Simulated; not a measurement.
# LiSi: the cost of one run

Program: an electronic-structure code. Level of theory: DFT PBE, scalar-relativistic, plane waves, PAW. These are calculated values, not measurements.

### 1 The system as given

It takes space group R-3m (No. 166, trigonal). The conventional cell has a = 2.808 Å, b = 2.808 Å, c = 13.418 Å, α = 90.00°, β = 90.00°, γ = 120.00°. Around Li (site symmetry -3m) lie 6 Si at 2.76 Å and 6 Li at 2.81 Å. Around Si (site symmetry -3m) lie 6 Li at 2.76 Å and 6 Si at 2.81 Å.

As a file:

```cif
data_structure
_symmetry_space_group_name_H-M 'R-3m:H'
_symmetry_Int_Tables_number 166
_cell_length_a 2.8084
_cell_length_b 2.8084
_cell_length_c 13.4181
_cell_angle_alpha 90.000
_cell_angle_beta 90.000
_cell_angle_gamma 120.000
_cell_volume 91.65
loop_
_atom_site_label
_atom_site_type_symbol
_atom_site_symmetry_multiplicity
_atom_site_Wyckoff_symbol
_atom_site_fract_x
_atom_site_fract_y
_atom_site_fract_z
_atom_site_occupancy
Li1 Li 3 a 0.00000 0.00000 0.00000 1
Si1 Si 3 b 0.66667 0.33333 0.83333 1
```

This is candidate A: CuPt (L1_1) type (R-3m, No. 166).

(A quick probe on a coarse mesh, which set the mesh and smearing, is not shown.)

### 3 The relaxation (candidate A)

The input, input.yaml:

```yaml
crystal:
  lattice:
    - [1.4042187272, 0.8107260602, 4.4726966868]
    - [-1.4042187272, 0.8107260602, 4.4726966868]
    - [0.0, -1.6214521203, 4.4726966868]
  atoms:
    - { symbol: Li, position: [0.0, 0.0, 0.0] }
    - { symbol: Si, position: [0.5, 0.5, 0.5] }
basis:
  ecutwfc: 420
kpoints:
  mp_grid: { grid: [24, 24, 24] }
hamiltonian:
  xc: pbe
scf:
  occupations: { method: gaussian, width: 0.1 }
output:
  forces: true
  stress: true
  eigenvalues: true
relax:
  adjacent_minimum: "off"
  f_tol: 0.01
  max_steps: 80
  cell: { stress_tol: 0.05 }
```

On the command line:

```sh
dft run input.yaml --threads 1 --pin off --max-ram 2560MiB --backend cpu --events-out ev --progress --plain --runs-dir out
```

What time and memory should one allow on 1 thread of Intel Xeon Platinum 8259CL at 2.50GHz (Skylake/Cascade Lake), shared host?

About 3 min, with a peak of 0.75 GiB.
